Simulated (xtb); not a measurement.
# C3H7NSi (SMILES C[SiH2]CC#N) at GFN2-xTB

Aim: the vertical ionisation energy of C3H7NSi at GFN2-xTB, from 2 runs. 

Program for the calculation: xtb 6.7.1 later snapshot.

## Step 1: Starting point

C3H7NSi: 12 atoms, total charge 0, spin state singlet. As SMILES, `C[SiH2]CC#N`. The shape is that of a GFN2-xTB optimisation. This is one conformer, not always the lowest.

Bond lengths: C1–Si2 1.894 Å, Si2–C3 1.925 Å, C3–C4 1.427 Å, C4–N5 1.145 Å, C1–H6 1.086 Å, C1–H7 1.088 Å, C1–H8 1.087 Å, Si2–H9 1.468 Å, Si2–H10 1.465 Å, C3–H11 1.091 Å, C3–H12 1.091 Å. Some angles: C1–Si2–C3 108.2°, Si2–C3–C4 110.5°, C3–C4–N5 178.0°, C1–Si2–H9 111.7°, C1–Si2–H10 111.7°, C3–Si2–H9 106.1°, C3–Si2–H10 108.3°, Si2–C1–H6 111.2°, Si2–C1–H7 111.7°, Si2–C1–H8 110.9°.

## Step 2: Energy and one-electron properties at GFN2-xTB

The input, input.inp:

```
$cube
   step=0.35
$write
   density=true
$end
```

The input, input.xyz:

```xyz
12
C3H7NSi
C     -1.30323     0.87546     0.63544
Si     0.46550     0.23159     0.84331
C      0.79213    -1.07812    -0.52856
C      0.60379    -0.50553    -1.82205
N      0.43614    -0.01507    -2.84300
H     -1.52403     1.65798     1.35533
H     -2.03741     0.08541     0.77495
H     -1.45089     1.28863    -0.35944
H      0.64381    -0.46535     2.12320
H      1.45236     1.30484     0.69930
H      1.81246    -1.45704    -0.45802
H      0.10937    -1.92282    -0.42047
```

The run is started by

```bash
xtb --gfn2 -I input.inp -- input.xyz | tee run.log
```

The program printed (excerpt; [...] marks lines left out):

```text
* xtb version 6.7.1
[...]
          :  # basis functions                  33          :
[...]
          :  # electrons                        28          :
[...]
          :  Hamiltonian                  GFN2-xTB          :
[...]
          :  net charge                          0          :
          :  unpaired electrons                  0          :
[...]
   *** convergence criteria satisfied after 13 iterations ***
[...]
         ::                     SUMMARY                     ::
         :::::::::::::::::::::::::::::::::::::::::::::::::::::
         :: total energy             -14.595575426417 Eh    ::
         :: gradient norm              0.000828287600 Eh/a0 ::
         :: HOMO-LUMO gap              5.576988102299 eV    ::
         ::.................................................::
         :: SCC energy               -14.849757856694 Eh    ::
         :: -> isotropic ES            0.026448763571 Eh    ::
         :: -> anisotropic ES          0.004415889584 Eh    ::
         :: -> anisotropic XC          0.019650212646 Eh    ::
         :: -> dispersion             -0.006974406440 Eh    ::
         :: repulsion energy           0.254182430277 Eh    ::
         :: add. restraining           0.000000000000 Eh    ::
         :: total charge               0.000000000000 e     ::
         :::::::::::::::::::::::::::::::::::::::::::::::::::::
[...]
        14        2.0000           -0.4087845             -11.1236 (HOMO)
        15                         -0.2038340              -5.5466 (LUMO)
[...]
     #   Z          covCN         q      C6AA      α(0)
     1   6          3.650    -0.202    24.862     7.162
     2  14          3.621     0.471    98.549    19.051
     3   6          3.699    -0.156    23.691     6.961
     4   6          1.930     0.106    28.475     8.618
     5   7          0.911    -0.274    27.084     7.527
     6   1          0.925     0.032     2.557     2.500
     7   1          0.925     0.041     2.436     2.441
     8   1          0.925     0.046     2.365     2.405
     9   1          0.917    -0.085     5.081     3.526
    10   1          0.918    -0.077     4.824     3.435
    11   1          0.924     0.047     2.364     2.404
    12   1          0.924     0.052     2.294     2.369
[...]
     #   Z sym  total        # sym  WBO       # sym  WBO       # sym  WBO
 ---------------------------------------------------------------------------
     1   6      3.983 --     6      0.989     7      0.981     8      0.981
                             2      0.937
     2  14      3.615 --     1      0.937    10      0.892     9      0.887
                             3      0.807
     3   6      3.975 --     4      1.102    11      0.955    12      0.951
                             2      0.807
     4   6      3.945 --     5      2.810     3      1.102
     5   7      2.998 --     4      2.810
     6   1      0.999 --     1      0.989
     7   1      0.998 --     1      0.981
     8   1      0.998 --     1      0.981
     9   1      0.993 --     2      0.887
    10   1      0.994 --     2      0.892
[...]
molecular dipole:
                 x           y           z       tot (Debye)
 q only:        0.051      -0.117       1.356
   full:       -0.038      -0.413       1.504       3.966
molecular quadrupole (traceless):
[...]
          | TOTAL ENERGY              -14.595575426417 Eh   |
          | GRADIENT NORM               0.000828287600 Eh/α |
          | HOMO-LUMO GAP               5.576988102299 eV   |
           -------------------------------------------------
[...]
```

Standard error:

```text
normal termination of xtb
```

It took 0.45 s on 1 thread of Arm Neoverse V2, shared host.

Atomic charges (e):

| atom | Mulliken |
| --- | --- |
| C1 | -0.202 |
| Si2 | +0.471 |
| C3 | -0.156 |
| C4 | +0.106 |
| N5 | -0.274 |
| H6 | +0.032 |
| H7 | +0.041 |
| H8 | +0.046 |
| H9 | -0.085 |
| H10 | -0.077 |
| H11 | +0.047 |
| H12 | +0.052 |

## Step 3: The doublet cation

The input, xtb.inp:

```
$cube
   step=0.4
$write
   density=true
   spin density=true
$end
```

input.xyz is that of step 2.

The run is started by

```bash
xtb input.xyz --sp --input xtb.inp --chrg 1 --uhf 1 --gfn 2 > out.txt 2> xtb.err
```

The program printed:

```text
* xtb version 6.7.1
   ID    Z sym.   atoms
    1    6 C      1, 3, 4
    2   14 Si     2
    3    7 N      5
    4    1 H      6-12

           -------------------------------------------------
          |                Calculation Setup                |
           -------------------------------------------------

          program call               : xtb input.xyz --sp --input xtb.inp --chrg 1 --uhf 1 --gfn 2
          coordinate file            : input.xyz
          omp threads                :                     1

           -------------------------------------------------
          |                 G F N 2 - x T B                 |
           -------------------------------------------------

      * Hamiltonian:
        H0-scaling (s, p, d)           1.850000    2.230000    2.230000
        zeta-weighting                 0.500000
      * Dispersion:
        s8                             2.700000
        a1                             0.520000
        a2                             5.000000
        s9                             5.000000
      * Repulsion:
        kExp                           1.500000    1.000000
        rExp                           1.000000
      * Coulomb:
        alpha                          2.000000
        third order                    shell-resolved
        anisotropic                    true
        a3                             3.000000
        a5                             4.000000
        cn-shift                       1.200000
        cn-exp                         4.000000
        max-rad                        5.000000

          ...................................................
          :                      SETUP                      :
          :.................................................:
          :  # basis functions                  33          :
          :  # atomic orbitals                  32          :
          :  # shells                           18          :
          :  # electrons                        27          :
          :  max. iterations                   250          :
          :  Hamiltonian                  GFN2-xTB          :
          :  restarted?                      false          :
          :  GBSA solvation                  false          :
          :  PC potential                    false          :
          :  electronic temp.          300.0000000     K    :
          :  accuracy                    1.0000000          :
          :  -> integral cutoff          0.2500000E+02      :
          :  -> integral neglect         0.1000000E-07      :
          :  -> SCF convergence          0.1000000E-05 Eh   :
          :  -> wf. convergence          0.1000000E-03 e    :
          :  Broyden damping             0.4000000          :
          :  net charge                          1          :
          :  unpaired electrons                  1          :
          ...................................................

 iter      E             dE          RMSdq      gap      omega  full diag
   1    -14.0875792 -0.140876E+02  0.690E+00    6.06       0.0  T
   2    -14.0973951 -0.981592E-02  0.553E+00    4.44       1.0  T
   3    -14.2966241 -0.199229E+00  0.378E+00    5.61       1.0  T
   4    -14.1978302  0.987939E-01  0.323E+00    5.55       1.0  T
   5    -14.2712392 -0.734089E-01  0.194E+00    5.14       1.0  T
   6    -14.3063023 -0.350632E-01  0.190E+00    5.58       1.0  T
   7    -14.3254957 -0.191934E-01  0.114E+00    5.63       1.0  T
   8    -14.3234098  0.208586E-02  0.123E+00    5.65       1.0  T
   9    -14.3269419 -0.353205E-02  0.905E-01    5.65       1.0  T
  10    -14.3111140  0.158278E-01  0.147E+00    5.63       1.0  T
  11    -14.3125062 -0.139218E-02  0.140E+00    5.63       1.0  T
  12    -14.3229485 -0.104423E-01  0.852E-01    5.67       1.0  T
  13    -14.3281179 -0.516945E-02  0.362E-01    5.70       1.0  T
  14    -14.3298171 -0.169921E-02  0.221E-01    5.70       1.0  T
  15    -14.3301558 -0.338638E-03  0.969E-02    5.70       1.0  T
  16    -14.3301913 -0.355105E-04  0.517E-02    5.70       1.0  T
  17    -14.3301837  0.761719E-05  0.404E-02    5.70       1.0  T
  18    -14.3301934 -0.968875E-05  0.328E-02    5.70       1.0  T
  19    -14.3301991 -0.577451E-05  0.118E-02    5.70       2.4  T
  20    -14.3301983  0.877734E-06  0.125E-02    5.70       2.3  T
  21    -14.3302006 -0.234420E-05  0.453E-03    5.70       6.4  T
  22    -14.3302004  0.220545E-06  0.427E-03    5.70       6.8  T
  23    -14.3302007 -0.301981E-06  0.440E-04    5.70      65.6  T
  24    -14.3302007 -0.342464E-09  0.222E-04    5.70     130.3  T

   *** convergence criteria satisfied after 24 iterations ***

         #    Occupation            Energy/Eh            Energy/eV
      -------------------------------------------------------------
         1        2.0000           -0.9664113             -26.2974
       ...           ...                  ...                  ...
         8        2.0000           -0.6716242             -18.2758
         9        2.0000           -0.6681124             -18.1803
        10        2.0000           -0.6608952             -17.9839
        11        2.0000           -0.6361863             -17.3115
        12        1.9696           -0.6295184             -17.1301
        13        1.6263           -0.6267199             -17.0539
        14        1.4041           -0.6258602             -17.0305 (HOMO)
        15                         -0.4164699             -11.3327 (LUMO)
        16                         -0.4090499             -11.1308
        17                         -0.3881033             -10.5608
        18                         -0.3807974             -10.3620
        19                         -0.3609045              -9.8207
       ...                                ...                  ...
        32                          0.9534568              25.9449
      -------------------------------------------------------------
                  HL-Gap            0.2093902 Eh            5.6978 eV
             Fermi-level           -0.5736971 Eh          -15.6111 eV

 SCC (total)                   0 d,  0 h,  0 min,  0.007 sec
 SCC setup                      ...        0 min,  0.000 sec (  0.807%)
 Dispersion                     ...        0 min,  0.000 sec (  0.674%)
 classical contributions        ...        0 min,  0.000 sec (  0.102%)
 integral evaluation            ...        0 min,  0.001 sec (  9.227%)
 iterations                     ...        0 min,  0.005 sec ( 69.787%)
 molecular gradient             ...        0 min,  0.001 sec ( 17.777%)
 printout                       ...        0 min,  0.000 sec (  1.475%)

         :::::::::::::::::::::::::::::::::::::::::::::::::::::
         ::                     SUMMARY                     ::
         :::::::::::::::::::::::::::::::::::::::::::::::::::::
         :: total energy             -14.076004648436 Eh    ::
         :: gradient norm              0.037186758611 Eh/a0 ::
         :: HOMO-LUMO gap              5.697798650280 eV    ::
         ::.................................................::
         :: SCC energy               -14.330187078713 Eh    ::
         :: -> isotropic ES            0.115034792976 Eh    ::
         :: -> anisotropic ES         -0.009707061253 Eh    ::
         :: -> anisotropic XC          0.018889312971 Eh    ::
         :: -> dispersion             -0.005717247106 Eh    ::
         :: repulsion energy           0.254182430277 Eh    ::
         :: add. restraining           0.000000000000 Eh    ::
         :: total charge               1.000000000364 e     ::
         :::::::::::::::::::::::::::::::::::::::::::::::::::::

           -------------------------------------------------
          |                Property Printout                |
           -------------------------------------------------

    * Orbital Energies and Occupations

         #    Occupation            Energy/Eh            Energy/eV
      -------------------------------------------------------------
         1        2.0000           -0.9664113             -26.2974
         2        2.0000           -0.8496820             -23.1210
         3        2.0000           -0.8201837             -22.3183
         4        2.0000           -0.7678804             -20.8951
         5        2.0000           -0.7348749             -19.9970
         6        2.0000           -0.7219704             -19.6458
         7        2.0000           -0.6987312             -19.0134
         8        2.0000           -0.6716242             -18.2758
         9        2.0000           -0.6681124             -18.1803
        10        2.0000           -0.6608952             -17.9839
        11        2.0000           -0.6361863             -17.3115
        12        1.9696           -0.6295184             -17.1301
        13        1.6263           -0.6267199             -17.0539
        14        1.4041           -0.6258602             -17.0305 (HOMO)
        15                         -0.4164699             -11.3327 (LUMO)
        16                         -0.4090499             -11.1308
        17                         -0.3881033             -10.5608
        18                         -0.3807974             -10.3620
        19                         -0.3609045              -9.8207
        20                         -0.2907302              -7.9112
        21                         -0.2775182              -7.5517
        22                         -0.0668574              -1.8193
        23                         -0.0236934              -0.6447
        24                         -0.0061028              -0.1661
        25                          0.0172848               0.4703
       ...                                ...                  ...
        32                          0.9534568              25.9449
      -------------------------------------------------------------
                  HL-Gap            0.2093902 Eh            5.6978 eV
             Fermi-level           -0.5736971 Eh          -15.6111 eV

     #   Z          covCN         q      C6AA      α(0)
     1   6          3.650    -0.192    24.645     7.131
     2  14          3.621     0.547    96.663    18.867
     3   6          3.699    -0.126    23.098     6.873
     4   6          1.930     0.134    27.813     8.517
     5   7          0.911    -0.054    22.298     6.830
     6   1          0.925     0.121     1.608     1.983
     7   1          0.925     0.121     1.607     1.982
     8   1          0.925     0.120     1.616     1.988
     9   1          0.917     0.041     2.432     2.439
    10   1          0.918     0.018     2.762     2.599
    11   1          0.924     0.137     1.485     1.906
    12   1          0.924     0.134     1.507     1.920

 Mol. C6AA /au·bohr⁶  :       1505.123136
 Mol. C8AA /au·bohr⁸  :      47210.285490
 Mol. α(0) /au        :         63.035179

Wiberg/Mayer (AO) data.
largest (>0.10) Wiberg bond orders for each atom

 ---------------------------------------------------------------------------
     #   Z sym  total        # sym  WBO       # sym  WBO       # sym  WBO
 ---------------------------------------------------------------------------
     1   6      3.731 --     6      0.948     7      0.946     8      0.944
                             2      0.811
     2  14      3.280 --    10      0.859     1      0.811     9      0.803
                             3      0.646
     3   6      3.781 --     4      1.120    12      0.925    11      0.918
                             2      0.646
     4   6      3.922 --     5      2.750     3      1.120
     5   7      3.019 --     4      2.750
     6   1      0.973 --     1      0.948
     7   1      0.976 --     1      0.946
     8   1      0.976 --     1      0.944
     9   1      0.929 --     2      0.803
    10   1      0.960 --     2      0.859
    11   1      0.970 --     3      0.918
    12   1      0.980 --     3      0.925
 ---------------------------------------------------------------------------

Topologies differ in total number of bonds
Writing topology from bond orders to xtbtopo.mol

molecular dipole:
                 x           y           z       tot (Debye)
 q only:        0.329      -0.112       0.968
   full:        0.309      -0.374       1.054       2.950
molecular quadrupole (traceless):
                xx          xy          yy          xz          yz          zz
 q only:        1.104      -3.062       0.214      -0.405       2.401      -1.318
  q+dip:        2.342      -3.468       1.719      -0.461       1.545      -4.061
   full:        2.638      -3.954       2.043      -1.006       3.510      -4.680

 cube_pthr     :   0.050
 cube_step     :   0.400
 cube_boundoffset     :   3.000
 non-zero P (%):   4.100   nmat:      23
 Grid Boundaries (x y z) :
   6.4250530118295632        6.1331281200981973        7.0122665077941191
  -6.8501469035629317       -6.6336031869426755       -8.3724913722959116
 Total # of points       42432
 writing spindensity.cub
 N    (numint) :  0.616
cpu  time for cube

 cube_pthr     :   0.050
 cube_step     :   0.400
 cube_boundoffset     :   3.000
 non-zero P (%):  28.699   nmat:     161
 Grid Boundaries (x y z) :
   6.4250530118295632        6.1331281200981973        7.0122665077941191
  -6.8501469035629317       -6.6336031869426755       -8.3724913722959116
 Total # of points       42432
 writing density.cub
 N    (numint) : 17.512
cpu  time for cube

           -------------------------------------------------
          | TOTAL ENERGY              -14.076004648436 Eh   |
          | GRADIENT NORM               0.037186758611 Eh/α |
          | HOMO-LUMO GAP               5.697798650280 eV   |
           -------------------------------------------------

------------------------------------------------------------------------
------------------------------------------------------------------------
 total:
 * wall-time:     0 d,  0 h,  0 min,  0.342 sec
 *  cpu-time:     0 d,  0 h,  0 min,  0.342 sec
 * ratio c/w:     1.000 speedup
 SCF:
 * wall-time:     0 d,  0 h,  0 min,  0.007 sec
 *  cpu-time:     0 d,  0 h,  0 min,  0.007 sec
 * ratio c/w:     1.000 speedup
```

Standard error:

```text
normal termination of xtb
```

Wall time 0.35 s (1 thread of Arm Neoverse V2, shared host).

Atomic charges (e):

| atom | Mulliken |
| --- | --- |
| C1 | -0.192 |
| Si2 | +0.547 |
| C3 | -0.126 |
| C4 | +0.134 |
| N5 | -0.054 |
| H6 | +0.121 |
| H7 | +0.121 |
| H8 | +0.120 |
| H9 | +0.041 |
| H10 | +0.018 |
| H11 | +0.137 |
| H12 | +0.134 |

## Step 4: What came out

Level: GFN2-xTB.

| quantity | value |
| --- | --- |
| singlet C3H7NSi: total energy | -14.59558 Eh |
| singlet C3H7NSi: dipole moment | 3.97 D |
| singlet C3H7NSi: HOMO energy | -11.12 eV |
| singlet C3H7NSi: LUMO energy | -5.55 eV |
| singlet C3H7NSi: HOMO–LUMO gap | 5.58 eV |
| singlet C3H7NSi: dispersion energy | -18.31 kJ/mol |
| singlet C3H7NSi: mean polarisability (D4 model) | 68.4 bohr³ |
| doublet cation: total energy | -14.07600 Eh |
| doublet cation: HOMO energy (partly filled) | -17.03 eV |
| doublet cation: LUMO energy | -11.33 eV |
| doublet cation: dispersion energy | -15.01 kJ/mol |
| doublet cation: mean polarisability (D4 model) | 63.0 bohr³ |
| vertical ionisation energy (to the doublet cation) | 14.138 eV |

What this shows: The vertical ionisation energy comes to 14.14 eV (326 kcal/mol). xTB total energies overstate such differences by several eV unless an empirical shift is taken off; none is applied here. Mulliken charges (doublet cation) run from -0.19 on C1 to +0.55 on Si2.
